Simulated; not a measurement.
# Fe3PO7 (Grattarolaite): the cost of one run

Computed with an electronic-structure code (DFT PBE+U (U_eff = 4 eV on Fe 3d), scalar-relativistic, plane waves, PAW, unless a step's input says otherwise).

## Step 1: Starting point

It takes space group R3m (No. 160, trigonal). Conventional cell: a = 8.165 Å, b = 8.165 Å, c = 6.986 Å, α = 90.00°, β = 90.00°, γ = 120.00°. Fe (site symmetry m) has 5 O at 1.94 to 2.25 Å as nearest neighbours. P (site symmetry 3m) has 4 O at 1.54 to 1.59 Å as nearest neighbours. O (site symmetry 3m) has 1 P at 1.59 Å and 3 Fe at 2.25 Å as nearest neighbours. O (site symmetry m) has 3 Fe at 1.94 to 1.95 Å as nearest neighbours. O (site symmetry m) has 1 P at 1.54 Å and 1 Fe at 1.94 Å as nearest neighbours.

Coordinates:

```cif
data_structure
_symmetry_space_group_name_H-M 'R3m:H'
_symmetry_Int_Tables_number 160
_cell_length_a 8.1653
_cell_length_b 8.1653
_cell_length_c 6.9863
_cell_angle_alpha 90.000
_cell_angle_beta 90.000
_cell_angle_gamma 120.000
_cell_volume 403.39
loop_
_atom_site_label
_atom_site_type_symbol
_atom_site_symmetry_multiplicity
_atom_site_Wyckoff_symbol
_atom_site_fract_x
_atom_site_fract_y
_atom_site_fract_z
_atom_site_occupancy
Fe1 Fe 9 b 0.13044 0.86956 0.41091 1
P1 P 3 a 0.00000 0.00000 0.99969 1
O1 O 3 a 0.00000 0.00000 0.22746 1
O2 O 9 b 0.87414 0.12586 0.51452 1
O3 O 9 b 0.22916 0.77084 0.60291 1
```

An earlier run at PBE+U (U_eff = 4 eV on Fe 3d) left this cell at 12.224 Å³/atom and -0.07 GPa (4×4×4 mesh).

## Step 2: Coarse mesh, to find the state of the open shells

Contents of input.yaml:

```yaml
crystal:
  lattice:
    - [4.0826695119, -2.3571303417, 4.6575540991]
    - [0.0, 4.7142606834, 4.6575540991]
    - [-4.0826695119, -2.3571303417, 4.6575540991]
  atoms:
    - { symbol: Fe, position: [0.4663426318, 0.0750136157, 0.0750136157], spin: 5.0 }
    - { symbol: Fe, position: [0.0750136157, 0.4663426318, 0.0750136157], spin: 5.0 }
    - { symbol: Fe, position: [0.0750136157, 0.0750136157, 0.4663426318], spin: 5.0 }
    - { symbol: P, position: [-0.000155554, -0.000155554, -0.000155554] }
    - { symbol: O, position: [0.1137323553, 0.1137323553, 0.1137323553] }
    - { symbol: O, position: [0.005539921, 0.3831225595, 0.3831225595] }
    - { symbol: O, position: [0.3831225595, 0.005539921, 0.3831225595] }
    - { symbol: O, position: [0.3831225595, 0.3831225595, 0.005539921] }
    - { symbol: O, position: [0.7597686258, 0.0722998349, 0.0722998349] }
    - { symbol: O, position: [0.0722998349, 0.7597686258, 0.0722998349] }
    - { symbol: O, position: [0.0722998349, 0.0722998349, 0.7597686258] }
    - { symbol: Fe, position: [0.9663426318, 0.5750136157, 0.5750136157], spin: -5.0 }
    - { symbol: Fe, position: [0.5750136157, 0.9663426318, 0.5750136157], spin: -5.0 }
    - { symbol: Fe, position: [0.5750136157, 0.5750136157, 0.9663426318], spin: -5.0 }
    - { symbol: P, position: [0.499844446, 0.499844446, 0.499844446] }
    - { symbol: O, position: [0.6137323553, 0.6137323553, 0.6137323553] }
    - { symbol: O, position: [0.505539921, 0.8831225595, 0.8831225595] }
    - { symbol: O, position: [0.8831225595, 0.505539921, 0.8831225595] }
    - { symbol: O, position: [0.8831225595, 0.8831225595, 0.505539921] }
    - { symbol: O, position: [1.2597686258, 0.5722998349, 0.5722998349] }
    - { symbol: O, position: [0.5722998349, 1.2597686258, 0.5722998349] }
    - { symbol: O, position: [0.5722998349, 0.5722998349, 1.2597686258] }
basis:
  ecutwfc: 420
  ecutrho_ratio: 4
kpoints:
  mp_grid: { grid: [2, 2, 2] }
hamiltonian:
  xc: pbe
  hubbard: { sites: [{ species: Fe, l: d, u_eff: 4.0 }] }
scf:
  occupations: { method: gaussian, width: 0.05 }
output:
  forces: true
  stress: true
  eigenvalues: true
  populations: true
  hubbard: { sites: [{ species: Fe, l: d }] }
magnetization:
  spin_polarized: true
```

Run with:

```console
> dft run input.yaml --threads 8 --pin off --max-ram 22528MiB --backend cpu --events-out ev --progress --plain --runs-dir out
```

What time and memory should one allow on 8 threads of Arm Neoverse V1, shared host?

About 6.9 s, with a peak of 1.4 GiB.
